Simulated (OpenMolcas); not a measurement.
# C11H8O2 (2-naphthoic acid): a chain of runs

We compute a single-point energy (HF/ANO-S-MB), then the vertical excitations (CASSCF(2,2)/ANO-S-VDZ), then the vertical excitations (CASPT2(2,2)/ANO-S-VDZ) of C11H8O2 (2-naphthoic acid). 

The results are computed with OpenMolcas 26.06.

**1. The molecule**

The species is C11H8O2 (21 atoms), meant as a singlet with charge 0. As SMILES, `O=C(O)c1ccc2ccccc2c1`. Geometry: relaxed at GFN2-xTB. This is one conformer, not always the lowest.

Some bond lengths: O1–C2 1.207 Å, C2–O3 1.345 Å, C2–C4 1.477 Å, C4–C5 1.413 Å, C5–C6 1.363 Å, C6–C7 1.413 Å, C7–C8 1.410 Å, C8–C9 1.367 Å, C9–C10 1.404 Å, C10–C11 1.366 Å, C7–C12 1.421 Å, C11–C12 1.412 Å, C4–C13 1.375 Å, C12–C13 1.407 Å, O3–H14 0.970 Å, C5–H15 1.079 Å. Some angles: O1–C2–O3 121.6°, O1–C2–C4 124.8°, O3–C2–C4 113.6°, C2–C4–C5 118.1°, C2–C4–C13 121.7°, C5–C4–C13 120.2°, C4–C5–C6 120.3°, C5–C6–C7 120.8°, C6–C7–C8 122.1°, C6–C7–C12 119.0°.

**2. A single-point energy at HF/ANO-S-MB (run 1)**

The input, step1.input:

```
* C11H8O2 Hartree-Fock

&GATEWAY
 Coord
 21
 angstrom
 O       -0.633610       0.097180      -4.143290
 C        0.164460      -0.105350      -3.261090
 O        1.434670      -0.457980      -3.526210
 C       -0.129600       0.002000      -1.817570
 C       -1.438260       0.367140      -1.430940
 C       -1.758930       0.479130      -0.110990
 C       -0.793820       0.233350       0.891380
 C       -1.095280       0.340730       2.264290
 C       -0.139110       0.097020       3.210760
 C        1.162580      -0.265870       2.829290
 C        1.487430      -0.379280       1.507050
 C        0.523350      -0.134050       0.505100
 C        0.830610      -0.243170      -0.863840
 H        1.560230      -0.510000      -4.486380
 H       -2.162310       0.551170      -2.209880
 H       -2.758330       0.757810       0.190440
 H       -2.097810       0.620700       2.554680
 H       -0.377150       0.183460       4.260590
 H        1.903840      -0.453820       3.592060
 H        2.486840      -0.658450       1.206100
 H        1.830210      -0.521740      -1.161570
 Basis=ANO-S-MB
 Group=NoSym

&SEWARD

&SCF
 PrOrbitals=1 1
```

Started as:

```console
$ export MOLCAS_MEM=1860
$ pymolcas step1.input > step1.log
```

Output:

```text
--- Start Module: gateway ---
[...]
--- Stop Module: gateway /rc=_RC_ALL_IS_WELL_ ---
--- Start Module: seward ---
[...]
      Basis functions           73
--- Stop Module: seward /rc=_RC_ALL_IS_WELL_ ---
[...]
--- Start Module: scf ---
[...]
       Convergence after  12 Iterations
[...]
::    Total SCF energy                               -569.8688201989
[...]
      Total spin, S                                     0.0000000000
[...]
      Total electronic charge=   90.000000
      Total            charge=   -0.000000
[...]
      Dipole Moment (debye):
      Origin of the operator (angstrom)=   -0.0060   -0.0064   -0.4302
                   X=  1.0922E+00               Y= -2.7597E-01               Z=  1.1249E+00           Total=  1.5920E+00
      Quadrupole Moment (debye*angstrom):
[...]
--- Stop Module: scf /rc=_RC_ALL_IS_WELL_ ---
[...]
```

Wall time 13 s (1 thread of Arm Neoverse V1, shared host); peak memory 0.42 GiB.

**3. The excited states at CASSCF(2,2)/ANO-S-VDZ (RICD fitting, 3 states averaged) (run 2)**

The input, step2.inp:

```
>>> EXPORT MOLCAS_PRINT=2

&GATEWAY
  Coord
  21
  angstrom
  O       -0.633610       0.097180      -4.143290
  C        0.164460      -0.105350      -3.261090
  O        1.434670      -0.457980      -3.526210
  C       -0.129600       0.002000      -1.817570
  C       -1.438260       0.367140      -1.430940
  C       -1.758930       0.479130      -0.110990
  C       -0.793820       0.233350       0.891380
  C       -1.095280       0.340730       2.264290
  C       -0.139110       0.097020       3.210760
  C        1.162580      -0.265870       2.829290
  C        1.487430      -0.379280       1.507050
  C        0.523350      -0.134050       0.505100
  C        0.830610      -0.243170      -0.863840
  H        1.560230      -0.510000      -4.486380
  H       -2.162310       0.551170      -2.209880
  H       -2.758330       0.757810       0.190440
  H       -2.097810       0.620700       2.554680
  H       -0.377150       0.183460       4.260590
  H        1.903840      -0.453820       3.592060
  H        2.486840      -0.658450       1.206100
  H        1.830210      -0.521740      -1.161570
  Basis = ANO-S-MB
  Group = NoSym

&SEWARD

&RASSCF
  FileOrb = $CurrDir/step1.ScfOrb
  Spin = 1
  Nactel = 2 0 0
  Inactive = 44
  Ras2 = 2
  CIRoot = 3 3 1
  OrbListing = Nothing
>>> COPY $Project.RunFile RUNFIL1
>>> COPY $Project.RasOrb INPORB

&GATEWAY
  Coord
  21
  angstrom
  O       -0.633610       0.097180      -4.143290
  C        0.164460      -0.105350      -3.261090
  O        1.434670      -0.457980      -3.526210
  C       -0.129600       0.002000      -1.817570
  C       -1.438260       0.367140      -1.430940
  C       -1.758930       0.479130      -0.110990
  C       -0.793820       0.233350       0.891380
  C       -1.095280       0.340730       2.264290
  C       -0.139110       0.097020       3.210760
  C        1.162580      -0.265870       2.829290
  C        1.487430      -0.379280       1.507050
  C        0.523350      -0.134050       0.505100
  C        0.830610      -0.243170      -0.863840
  H        1.560230      -0.510000      -4.486380
  H       -2.162310       0.551170      -2.209880
  H       -2.758330       0.757810       0.190440
  H       -2.097810       0.620700       2.554680
  H       -0.377150       0.183460       4.260590
  H        1.903840      -0.453820       3.592060
  H        2.486840      -0.658450       1.206100
  H        1.830210      -0.521740      -1.161570
  Basis = ANO-S-VDZ
  Group = NoSym
  RICD

&SEWARD
>>> COPY $Project.RunFile RUNFIL2

&EXPBAS

&RASSCF
  FileOrb = $Project.ExpOrb
  Spin = 1
  Nactel = 2 0 0
  Inactive = 44
  Ras2 = 2
  CIRoot = 3 3 1
  OrbListing = Nothing
  OrbAppear = Compact
```

Started as:

```console
$ export MOLCAS_MEM=1860
$ pymolcas step2.inp > step2.log
```

Output:

```text
--- Start Module: gateway ---
[...]
--- Stop Module: gateway /rc=_RC_ALL_IS_WELL_ ---
[...]
      Basis functions           73
[...]
      Number of active orbitals                  2
[...]
      Spin quantum number                      0.0
[...]
      Active orbitals                            2
[...]
      Number of CSFs                             3
[...]
      Number of root(s) required                 3
[...]
      Convergence after 26 iterations
[...]
      printout of CI-coefficients larger than  0.05 for root  1
      energy=    -569.869285
      conf/sym  11     Coeff  Weight
             1  20   0.42594 0.18142
             2  ud   0.78639 0.61842
             3  02   0.44739 0.20016
[...]
      Natural orbitals and occupation numbers for root  1
      sym 1:   0.028562   1.971438
      Natural orbitals and occupation numbers for root  2
      sym 1:   1.066032   0.933968
      Natural orbitals and occupation numbers for root  3
      sym 1:   0.028031   1.971969
      ************************************************************************************************************************
      *                                                    Final results                                                     *
[...]
::    RASSCF root number  1 Total energy:   -569.86928534
::    RASSCF root number  2 Total energy:   -569.61624135
::    RASSCF root number  3 Total energy:   -569.45268226
[...]
      Basis functions          133
[...]
--- Start Module: expbas ---
[...]
--- Stop Module: expbas /rc=_RC_ALL_IS_WELL_ ---
--- Start Module: rasscf ---
[...]
      Convergence after 24 iterations
[...]
      Natural orbitals and occupation numbers for root  1
      sym 1:   0.021708   1.978292
      Natural orbitals and occupation numbers for root  2
      sym 1:   1.082325   0.917675
      Natural orbitals and occupation numbers for root  3
      sym 1:   1.979005   0.020995
      ************************************************************************************************************************
      *                                                    Final results                                                     *
[...]
::    RASSCF root number  1 Total energy:   -570.78303163
::    RASSCF root number  2 Total energy:   -570.56698819
::    RASSCF root number  3 Total energy:   -570.41107812
[...]
      Total electronic charge=   90.000000
      Total            charge=   -0.000000
[...]
      Dipole Moment (debye):
      Origin of the operator (angstrom)=   -0.0060   -0.0064   -0.4302
                   X= -6.5551E-01               Y=  2.8567E-01               Z=  5.6367E+00           Total=  5.6819E+00
      Quadrupole Moment (debye*angstrom):
[...]
```

It took 38 s on 1 thread of Arm Neoverse V1, shared host; peak memory 0.42 GiB.

The roots found:

| excited state | energy (eV) |
| --- | --- |
| 1 | 5.879 |
| 2 | 10.121 |

**4. The vertical excitations at CASPT2(2,2)/ANO-S-VDZ (RICD fitting, ipea shift 0.25 Eh, pt2 variant MS, 3 states averaged) (run 3)**

The input, step3.input:

```
&gateway
 coord
 21
 angstrom
 O       -0.633610       0.097180      -4.143290
 C        0.164460      -0.105350      -3.261090
 O        1.434670      -0.457980      -3.526210
 C       -0.129600       0.002000      -1.817570
 C       -1.438260       0.367140      -1.430940
 C       -1.758930       0.479130      -0.110990
 C       -0.793820       0.233350       0.891380
 C       -1.095280       0.340730       2.264290
 C       -0.139110       0.097020       3.210760
 C        1.162580      -0.265870       2.829290
 C        1.487430      -0.379280       1.507050
 C        0.523350      -0.134050       0.505100
 C        0.830610      -0.243170      -0.863840
 H        1.560230      -0.510000      -4.486380
 H       -2.162310       0.551170      -2.209880
 H       -2.758330       0.757810       0.190440
 H       -2.097810       0.620700       2.554680
 H       -0.377150       0.183460       4.260590
 H        1.903840      -0.453820       3.592060
 H        2.486840      -0.658450       1.206100
 H        1.830210      -0.521740      -1.161570
 basis = ANO-S-VDZ
 group = NoSym
 ricd

&seward

&rasscf
 fileorb = $CurrDir/step2.RasOrb
 spin = 1
 nactel = 2 0 0
 inactive = 44
 ras2 = 2
 ciroot = 3 3 1
 orblisting = Nothing
 orbappear = Compact

&caspt2
 multistate = all
 imaginary = 0.2

&rassi
 nrofjobiphs = 1 all
 iphnames
 JOBMIX
 ejob
```

Started as:

```console
$ export MOLCAS_MEM=1860
$ pymolcas step3.input > step3.log
```

Output:

```text
--- Start Module: gateway ---
[...]
--- Stop Module: gateway /rc=_RC_ALL_IS_WELL_ ---
[...]
      Basis functions          133
[...]
      Number of active orbitals                  2
[...]
      Spin quantum number                      0.0
[...]
      Active orbitals                            2
[...]
      Number of CSFs                             3
[...]
      Number of root(s) required                 3
[...]
      Convergence after  4 iterations
[...]
      printout of CI-coefficients larger than  0.05 for root  1
      energy=    -570.783032
      conf/sym  11     Coeff  Weight
             1  20  -0.06530 0.00426
             2  ud  -0.28708 0.08241
             3  02   0.95568 0.91332
[...]
      Natural orbitals and occupation numbers for root  1
      sym 1:   0.021708   1.978292
      Natural orbitals and occupation numbers for root  2
      sym 1:   0.917675   1.082325
      Natural orbitals and occupation numbers for root  3
      sym 1:   1.979005   0.020995
      ************************************************************************************************************************
      *                                                    Final results                                                     *
[...]
::    RASSCF root number  1 Total energy:   -570.78303162
::    RASSCF root number  2 Total energy:   -570.56698840
[...]
      Total electronic charge=   90.000000
      Total            charge=   -0.000000
[...]
      Dipole Moment (debye):
      Origin of the operator (angstrom)=   -0.0060   -0.0064   -0.4302
                   X= -6.5565E-01               Y=  2.8570E-01               Z=  5.6361E+00           Total=  5.6813E+00
      Quadrupole Moment (debye*angstrom):
[...]
--- Start Module: caspt2 ---
[...]
::    MS-CASPT2 Root  3     Total energy:   -571.62191397
[...]
--- Stop Module: caspt2 /rc=_RC_ALL_IS_WELL_ ---
[...]
--- Start Module: rassi ---
[...]
::    RASSI State    1     Total energy:    -571.90998954386737
::    RASSI State    2     Total energy:    -571.73295906679368
::    RASSI State    3     Total energy:    -571.62191396907178
[...]
  SPIN-FREE ENERGIES:
  (Shifted by EMIN (a.u.) =       -571.9099895439)
 SF State       Relative EMIN(au)   Rel lowest level(eV)    D:o, cm**(-1)
     1             0.0000000000        0.0000000000              0.0000
     2             0.1770304771        4.8172446890          38853.6987
     3             0.2880755748        7.8389357338          63225.2806
[...]
--- Stop Module: rassi /rc=_RC_ALL_IS_WELL_ ---
[...]
```

Wall time 25 s (1 thread of Arm Neoverse V1, shared host); peak memory 0.14 GiB.

The roots found:

| excited state | energy (eV) | strength |
| --- | --- | --- |
| 1 | 4.817 | 0.4599 |
| 2 | 7.839 | 0.0046 |

**5. Summary of results**

| quantity | value |
| --- | --- |
| run 1, HF/ANO-S-MB: total energy | -569.86882 Eh |
| run 1, HF/ANO-S-MB: dipole moment | 1.59 D |
| run 1, HF/ANO-S-MB: HOMO energy | -11.24 eV |
| run 1, HF/ANO-S-MB: LUMO energy | -0.56 eV |
| run 1, HF/ANO-S-MB: HOMO–LUMO gap | 10.68 eV |
| run 2, CASSCF(2,2)/ANO-S-VDZ: energy of the lowest of 3 roots | -570.78303 Eh |
| run 2, CASSCF(2,2)/ANO-S-VDZ: dipole moment (CASSCF density) | 2.96 D |
| run 2, CASSCF(2,2)/ANO-S-VDZ: lowest excitation energy within this active space | 5.88 eV |
| run 3, CASPT2(2,2)/ANO-S-VDZ: energy of the lowest of 3 roots | -571.90999 Eh |
| run 3, CASPT2(2,2)/ANO-S-VDZ: dipole moment (CASSCF density) | 2.96 D |
| run 3, CASPT2(2,2)/ANO-S-VDZ: lowest excitation energy within this active space | 4.82 eV |

In words: Mulliken charges (run 1, HF/ANO-S-MB) run from -0.55 on O3 to +0.49 on C2. The orbitals (run 2, CASSCF(2,2)/ANO-S-VDZ) are averaged over several states, so each root lies above its own optimum (it can stand above Hartree-Fock), and forces and dipoles share that bias. The brightest of the 2 transitions from the ground state lies at 4.82 eV (257 nm, f = 0.460).
